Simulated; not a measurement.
# Li2CrO3: one candidate structure, part 2 of 2

Aim: relax Li2CrO3 from this start, ZrCo3B2 type (P6/mmm, No. 191), and see where it ends.

DFT PBE, scalar-relativistic, plane waves, PAW. Earlier steps stand in the parts before.

### 4 Full relaxation

input.yaml reads:

```yaml
crystal:
  lattice:
    - [4.7149464167, 0.0, 0.0]
    - [-2.3574732084, 4.0832633744, 0.0]
    - [0.0, 0.0, 2.8337670915]
  atoms:
    - { symbol: Li, position: [0.3333333333, 0.6666666667, 0.0] }
    - { symbol: Li, position: [0.6666666667, 0.3333333333, 0.0] }
    - { symbol: Cr, position: [0.0, 0.0, 0.0], spin: 4.21 }
    - { symbol: O, position: [0.5, 0.0, 0.5] }
    - { symbol: O, position: [0.5, 0.5, 0.5] }
    - { symbol: O, position: [0.0, 0.5, 0.5] }
basis:
  ecutwfc: 420
kpoints:
  mp_grid: { grid: [12, 12, 14] }
hamiltonian:
  xc: pbe
scf:
  occupations: { method: gaussian, width: 0.1 }
output:
  forces: true
  stress: true
  eigenvalues: true
  populations: true
magnetization:
  spin_polarized: true
relax:
  adjacent_minimum: "off"
  f_tol: 0.01
  max_steps: 80
  cell: { stress_tol: 0.05 }
```

On the command line:

```console
$ dft run input.yaml --threads 1 --pin off --max-ram 2560MiB --backend cpu --events-out ev --progress --plain --runs-dir out
```

Standard output, cut to the lines that bear on the results:

```text
Warning: RAYON_NUM_THREADS=1 ignored (pool sized by the plan → 1); use --threads N
[...]
Pseudopotentials: kind: paw
Pseudopotential: Li, paw, valence charge 3, recommended cutoff 420 eV (normal), Li.paw
Pseudopotential: Cr, paw, valence charge 14, recommended cutoff 420 eV (normal), Cr.paw
Pseudopotential: O, paw, valence charge 6, recommended cutoff 420 eV (normal), O.paw
Functional definition: PBE
[...]
Crystal: 6 atoms, lattice volume = 54.557 Å³
Basis set: ecut = 420 eV, 1071 PW (Γ), exchange–correlation on 64×64×40 points (8 copies of the dense FFT grid, shifted against one another)
Bands: 28, of which v1, the nominal top of the filled ones, is band 19 counted from 1 (18 counted from 0)
Symmetry: 24 space group operations
Space group: P6/mmm (ITA 191), of the structure as read, at distance tolerance 3.8e-5 Å
[...]
--- Relaxed structure (1 steps of the walk, 1 accepted, 1 SCFs on fresh bases) ---
  F+E_penalty+E_count = -5484.82324785 eV   max|allowed force component| = 5.204e-18 eV/Å   (the final SCF, on the basis selected at the relaxed cell)
  cell:  # Å, volume = 54.5567 Å³
    - [4.71494641673198, 2.8867525796325085e-11, 0.0]
    - [-2.35747320839099, 4.0832633743578715, 0.0]
    - [0.0, 0.0, 2.8337670915]
  atoms:
    - { symbol: Li, position: [0.33333333333333337, 0.6666666666666667, 0.0] }
    - { symbol: Li, position: [0.6666666666666667, 0.33333333333333337, 0.0] }
    - { symbol: Cr, position: [0.0, 0.0, 0.0] }
    - { symbol: O, position: [0.5000000000000001, 0.0, 0.5] }
    - { symbol: O, position: [0.5, 0.5, 0.5] }
    - { symbol: O, position: [-5.551115123125783e-17, 0.5, 0.5] }
--- Löwdin populations: 6 sites ---
  site symbol       q [e]    m [muB]
     0     Li      2.2816     0.0095
     1     Li      2.2816     0.0095
     2     Cr     13.0502     4.1765
     3      O      6.7188     0.0222
     4      O      6.7188     0.0222
     5      O      6.7188     0.0222
  spilling = 0.006052 (of n_electrons = 38.000000)
```

Run time: 75 s. Hardware: 1 thread of Arm Neoverse V1, shared host; peak memory 0.61 GiB.

Step by step:

```csv
step,E - E(step 1) (eV/cell),largest force component (eV/Å),pressure (GPa),volume (Å³)
1,0.0000,0.0000,0.02,54.56
2,0.0000,0.0000,0.02,54.56
```

Step 1 is the start. Step 2 repeats the geometry before it on a plane-wave basis chosen anew for that cell, so its energy need not be comparable with the rows above.

|  | before | after | change |
| --- | --- | --- | --- |
| a (Å) | 4.715 | 4.715 | 0.0 % |
| b (Å) | 4.715 | 4.715 | 0.0 % |
| c (Å) | 2.834 | 2.834 | 0.0 % |
| volume (Å³/atom) | 9.09 | 9.09 | 0.0 % |
| shortest distance (Å) | 1.965 | 1.965 | 0.0 % |
| space group (0.01 Å) | P6/mmm | P6/mmm | same |

Forces and stress were held to the start's 24 operations: a distortion of lower symmetry was not tested.

Per atom:

```
atom  moment in the atom's sphere (μB)  Löwdin electrons
 Li1                              0.01              2.28
 Li2                              0.01              2.28
 Cr3                              3.82             13.05
  O4                              0.02              6.72
  O5                              0.02              6.72
  O6                              0.02              6.72
```

The Löwdin counts miss 0.23 of the 38 electrons, which the atomic orbitals do not span, so they are no charges.

### 5 Changed: starting moments, ecutrho_ratio 9

input.yaml reads:

```yaml
crystal:
  lattice:
    - [4.7149464167, 0.0, 0.0]
    - [-2.3574732084, 4.0832633744, 0.0]
    - [0.0, 0.0, 2.8337670915]
  atoms:
    - { symbol: Li, position: [0.3333333333, 0.6666666667, 0.0], spin: 1.0 }
    - { symbol: Li, position: [0.6666666667, 0.3333333333, 0.0], spin: 1.0 }
    - { symbol: Cr, position: [0.0, 0.0, 0.0], spin: 4.21 }
    - { symbol: O, position: [0.5, 0.0, 0.5], spin: 2.0 }
    - { symbol: O, position: [0.5, 0.5, 0.5], spin: 2.0 }
    - { symbol: O, position: [0.0, 0.5, 0.5], spin: 3.0 }
basis:
  ecutwfc: 420
  ecutrho_ratio: 9
kpoints:
  mp_grid: { grid: [12, 12, 14] }
hamiltonian:
  xc: pbe
scf:
  occupations: { method: gaussian, width: 0.1 }
output:
  forces: true
  eigenvalues: true
  stress: true
magnetization:
  spin_polarized: true
```

On the command line:

```console
$ dft run input.yaml --threads 1 --pin off --max-ram 2560MiB --backend cpu --events-out ev --progress --plain --runs-dir out
```

Standard output:

```text
Warning: where an SCF of this run starts from atoms to list the orders of its open shells, O (site 5, from 0) starts with 2.00 μB on its 2p shell, in the place of the 3.00 μB that the deck gives it: its open shells can hold no more by Hund's first rule. To start from spheres of the given moment, type scf.initial_density.shell_occupations: []
Warning: RAYON_NUM_THREADS=1 ignored (pool sized by the plan → 1); use --threads N
[... 10 set-up lines as earlier in the session ...]
Crystal: 6 atoms, lattice volume = 54.557 Å³
Basis set: ecut = 420 eV, 1071 PW (Γ), exchange–correlation on 96×96×60 points (8 copies of the dense FFT grid, shifted against one another)
Bands: 32, of which v1, the nominal top of the filled ones, is band 19 counted from 1 (18 counted from 0)
Symmetry: 8 space group operations
Space group: Cmmm (ITA 65), of the structure as read, at distance tolerance 3.8e-5 Å
Magnetic group: BNS 65.481 (UNI 579), of the structure as read, at distance tolerance 3.8e-5 Å
k-points: 344 of 2016
[... 7 set-up lines as earlier in the session ...]
Initial density: superposition of atomic densities (chi_scale 0.1, normalization cell, long waves kept (reshape's long-wave potential 0.08 eV rms))
Starting moments: Σ|m| = 13.21 μB on 6 of 6 sites
[... 2 set-up lines as earlier in the session ...]
SCF iter   1: F=—  HF=-5486.957662 eV  |F-HF|=—  |Δ(HF+E_count)|=         —  Δρ=1.94e-1 (↑1.94e-1 ↓7.91e-2)  dr2=1.69e1  dr2_m=7.18e0  M=6.432 μB ∫|m|=6.437 μB  β_m=0.30  ethr=3.10e-3  ⟨swp⟩=5.7  Hψ=84327  notcnv=0  defer=47
Mixer restart at iter 1: flushing history
preconditioner: auto → none  [metal: Δε(μ)=0.005 eV  Ē_g=14.301 eV  σ=0.100 eV  W_gap=0.03  n_scr=8 (ndim 8)  ℏωp=25.6 eV  f_vac=0.000  D(μ)=2.62/eV (n_scr^D=26)  sad-step TF]
SCF iter   2: F=—  HF=-5483.882416 eV  |F-HF|=—  |Δ(HF+E_count)|=    3.08e0  Δρ=1.19e-1 (↑1.19e-1 ↓7.86e-2)  dr2=3.34e0  dr2_m=4.41e0  M=5.734 μB ∫|m|=5.739 μB  β_m=0.48  ethr=3.10e-3  ⟨swp⟩=2.6  Hψ=47393  notcnv=0  defer=3359
SCF iter   3: F=—  HF=-5483.819807 eV  |F-HF|=—  |Δ(HF+E_count)|=   6.26e-2  Δρ=4.99e-2 (↑4.03e-2 ↓4.99e-2)  dr2=1.14e-1  dr2_m=9.93e-1  M=4.685 μB ∫|m|=4.939 μB  β_m=0.68  ethr=3.10e-3  ⟨swp⟩=2.4  Hψ=34187  notcnv=0  defer=3391
SCF iter   4: F=—  HF=-5484.852220 eV  |F-HF|=—  |Δ(HF+E_count)|=    1.03e0  Δρ=1.84e-2 (↑1.84e-2 ↓7.24e-3)  dr2=1.09e-1  dr2_m=5.67e-2  M=4.351 μB ∫|m|=4.919 μB  β_m=0.67  ethr=3.00e-4  ⟨swp⟩=2.6  Hψ=43599  notcnv=0  defer=3399
SCF iter   5: F=—  HF=-5484.830744 eV  |F-HF|=—  |Δ(HF+E_count)|=   2.15e-2  Δρ=1.00e-2 (↑1.00e-2 ↓4.86e-3)  dr2=3.27e-2  dr2_m=2.30e-2  M=4.338 μB ∫|m|=5.028 μB  β_m=0.61  ethr=2.86e-4  ⟨swp⟩=2.0  Hψ=42999  notcnv=0  defer=3471
SCF iter   6: F=—  HF=-5484.821567 eV  |F-HF|=—  |Δ(HF+E_count)|=   9.18e-3  Δρ=4.42e-3 (↑4.42e-3 ↓1.45e-3)  dr2=9.18e-3  dr2_m=3.72e-3  M=4.314 μB ∫|m|=5.029 μB  β_m=0.79  ethr=8.59e-5  ⟨swp⟩=2.4  Hψ=33320  notcnv=0  defer=3467
SCF iter   7: F=—  HF=-5484.823117 eV  |F-HF|=—  |Δ(HF+E_count)|=   1.55e-3  Δρ=2.43e-3 (↑2.43e-3 ↓6.86e-4)  dr2=4.05e-3  dr2_m=7.88e-4  M=4.294 μB ∫|m|=5.012 μB  β_m=0.75  ethr=2.42e-5  ⟨swp⟩=2.1  Hψ=32279  notcnv=0  defer=3465
SCF iter   8: F=—  HF=-5484.823262 eV  |F-HF|=—  |Δ(HF+E_count)|=   1.45e-4  Δρ=5.58e-4 (↑5.58e-4 ↓3.80e-4)  dr2=1.46e-4  dr2_m=8.16e-5  M=4.299 μB ∫|m|=5.025 μB  β_m=0.75  ethr=1.07e-5  ⟨swp⟩=1.0  Hψ=23947  notcnv=0  defer=3465
SCF iter   9: F=—  HF=-5484.823280 eV  |F-HF|=—  |Δ(HF+E_count)|=   1.77e-5  Δρ=2.66e-4 (↑2.66e-4 ↓1.78e-4)  dr2=1.37e-5  dr2_m=2.22e-5  M=4.299 μB ∫|m|=5.031 μB  β_m=0.69  ethr=3.84e-7  ⟨swp⟩=2.1  Hψ=30173  notcnv=0  defer=3465
SCF iter  10: F=—  HF=-5484.823270 eV  |F-HF|=—  |Δ(HF+E_count)|=   9.69e-6  Δρ=1.98e-4 (↑1.98e-4 ↓5.82e-5)  dr2=2.12e-5  dr2_m=6.57e-6  M=4.299 μB ∫|m|=5.032 μB  β_m=0.68  ethr=3.60e-8  ⟨swp⟩=2.0  Hψ=30850  notcnv=0  defer=3465
SCF iter  11: F=—  HF=-5484.823270 eV  |F-HF|=—  |Δ(HF+E_count)|=   3.73e-8  Δρ=7.22e-5 (↑7.22e-5 ↓2.16e-5)  dr2=5.23e-6  dr2_m=5.28e-7  M=4.298 μB ∫|m|=5.033 μB  β_m=0.72  ethr=3.60e-8  ⟨swp⟩=1.7  Hψ=25057  notcnv=0  defer=3465
SCF iter  12: F=—  HF=-5484.823271 eV  |F-HF|=—  |Δ(HF+E_count)|=   6.83e-7  Δρ=7.87e-6 (↑7.87e-6 ↓2.75e-6)  dr2=3.37e-8  dr2_m=1.05e-8  M=4.298 μB ∫|m|=5.032 μB  β_m=0.86  ethr=1.38e-8  ⟨swp⟩=1.4  Hψ=23002  notcnv=0  defer=3465
SCF iter  13: F=—  HF=-5484.823271 eV  |F-HF|=—  |Δ(HF+E_count)|=   2.85e-9  Δρ=3.99e-6 (↑3.99e-6 ↓6.89e-7)  dr2=1.27e-8  dr2_m=1.95e-9  M=4.298 μB ∫|m|=5.032 μB  β_m=0.93  ethr=8.86e-11  ⟨swp⟩=2.0  Hψ=28842  notcnv=0  defer=3465
SCF iter  14: F=-5484.823271 eV  HF=-5484.823271 eV  |F-HF|=1.53e-8  |Δ(HF+E_count)|=   3.21e-9  Δρ=3.52e-6 (↑3.52e-6 ↓1.65e-6)  dr2=1.65e-8  dr2_m=1.22e-9  M=4.298 μB ∫|m|=5.032 μB  ethr=3.35e-11  ⟨swp⟩=6.3  Hψ=92626  notcnv=0
SCF 1 converged in 14 iterations: F = -5484.823271 eV  dr2 = 1.65e-8
SCF converged after 14 iterations
Magnetization: 4.2981 μB (21.1490 up, 16.8510 down)
Absolute magnetization: 5.0784 μB (∫|ρ↑−ρ↓|, with the PAW one-centre terms)
Spin contamination: 0.3859 ħ² per cell (⟨S²⟩ above its minimum at these occupations)
Per-site moments (μB) at R_I (Å): [(0.005900199878290496, 0.8104463994767768), (0.005900199878290488, 0.8104463994767768), (3.823511535335024, 1.1228974279291923), (0.018899710338658858, 0.8104463995401915), (0.018899710338658678, 0.8104463995401915), (0.018901131853815555, 0.8104463994767768)]
Free energy (F): -5484.823271 eV
Harris-Foulkes:  -5484.823271 eV  (|F-HF|=1.53e-8)
Internal energy: -5484.802735 eV  (E = F + TS)
E sigma→0 (E₀):  -5484.813003 eV
Entropy (-TS):   -0.020536 eV (-3.423 meV/atom)
Fermi energy:    7.464352 eV
--- Per-component energies (eV) ---
  E_band       = -433.340251
  E_kinetic    = 904.262300
  E_local      = -2633.061074  (includes V_loc(G=0)·N_el)
  E_nonlocal   = 166.526849
  E_hartree    = 994.544166
  E_xc         = -378.758597
  E_vxc        = -483.066352  (∫ρ·V_xc dr)
  E_paw        = -1714.626001  (= ΣΔE_a)
  E_vpaw       = -377.088188  (= ΣTr[D̂ρ^β])
  E_aug_tail   = 0.000065  (compensation charges beyond the density's cutoff)
  E_ewald      = -2823.690442
  E_smearing   = -0.020536  (= −TS)
  E_closure    = 0.000000  (closes the sum)
  Σ components = -5484.823271   (vs F -5484.823271, Δ=0.00e0)
--- Forces (eV/Å), atoms counted from 1 ---
  atom   1  Li    -0.00000743    -0.00000429     0.00000000
  atom   2  Li     0.00000743     0.00000429     0.00000000
  atom   3  Cr     0.00000000     0.00000000     0.00000000
  atom   4  O     -0.00000000     0.00000000     0.00000000
  atom   5  O     -0.00000000    -0.00000000     0.00000000
  atom   6  O      0.00000000     0.00000000     0.00000000
  max |Σ_I F_I| component: 1.54e-29 eV/Å
--- Stress (GPa, compression-positive) ---
        0.025689       0.000032       0.000000
        0.000032       0.025652       0.000000
        0.000000       0.000000       0.019828
  P = ⅓ Tr σ = 0.0237 GPa (0.237 kbar)
--- Band table (eV; the first three rows and the last of 688) ---
  k-point 0 ↑: bands = ["-65.2044", "-36.5591", "-36.5591", "-36.5564", "-35.6119", "-35.5615", "-10.9385", "-9.0482", "-9.0482", "2.1119", "2.9397", "2.9397", "4.7209", "5.1594", "6.4783", "6.4783", "6.7294", "6.7294", "7.0595", "7.0595", "7.5876", "7.6514", "7.6514", "8.0137", "16.8959", "16.8959", "18.3790", "18.3790", "19.8011", "23.3828", "25.3110", "25.9728"]
  k-point 1 ↑: bands = ["-65.2036", "-36.5646", "-36.5583", "-36.5583", "-35.6104", "-35.5604", "-10.9263", "-9.0251", "-9.0251", "2.0939", "2.9514", "2.9514", "4.8173", "4.9512", "6.1982", "6.1982", "6.8811", "6.8811", "7.0351", "7.0351", "7.5995", "7.6895", "7.6895", "8.2044", "16.7821", "16.7821", "18.5581", "18.5581", "19.7736", "23.2426", "24.6300", "25.9910"]
  k-point 2 ↑: bands = ["-65.2013", "-36.5875", "-36.5561", "-36.5561", "-35.6064", "-35.5574", "-10.8918", "-8.9593", "-8.9593", "2.0431", "2.9819", "2.9819", "4.3937", "5.1826", "5.7027", "5.7027", "6.9873", "6.9873", "7.0295", "7.0295", "7.6317", "7.7841", "7.7841", "8.6413", "16.4436", "16.4436", "19.0517", "19.0517", "19.5565", "22.9324", "23.6853", "25.3742"]
  k-point 343 ↓: bands = ["-61.2018", "-35.5679", "-35.5526", "-32.7922", "-32.6044", "-32.6034", "-10.0475", "-9.3773", "-8.5659", "3.1143", "3.3098", "3.4172", "4.0645", "4.6896", "4.7745", "5.7109", "5.7156", "8.2015", "9.4352", "10.0090", "10.0567", "10.2766", "10.9428", "14.6063", "15.1448", "16.6679", "18.9136", "21.8390", "22.4891", "22.8633", "23.2278", "24.9303"]
```

Wall time 1.8 min (1 thread of Arm Neoverse V1, shared host); peak memory 1.1 GiB.

| run | ending | energy change | pressure (GPa) | gap (eV) | abs. moment (μB) | force (eV/Å) | cycles | time |
| --- | --- | --- | --- | --- | --- | --- | --- | --- |
| step 4 | converged | 0 | 0.0 | 0.00 | 5.08 | 0.00 | - | 75 s |
| variant | converged | 0.0 meV/atom | 0.0 | 0.00 | 5.08 | 0.00 | 14 | 1.8 min |

Changing the spin start and numerical grids hardly moves the energy: 0.0 meV/atom.

### 6 Results

This closing draws on all 2 parts. Changes of volume or cell count from the first structure of part 1.

Formation energies count from the elements, computed with the same settings in runs not shown here.

| quantity | value |
| --- | --- |
| cell | a = 4.715 Å, b = 4.715 Å, c = 2.834 Å, α = 90.00°, β = 90.00°, γ = 120.00° |
| space group | P6/mmm (No. 191) |
| volume | 9.09 Å³/atom |
| gap on the mesh | none (metal) |
| formation energy from the elements | -0.464 eV/atom |
| largest moment | 3.82 μB |

The space group stayed P6/mmm, and from the first guess the volume went from 9.76 to 9.09 Å³/atom. With -0.46 eV/atom it lies under the elements, which doesn't yet make it stable against other compounds of them.
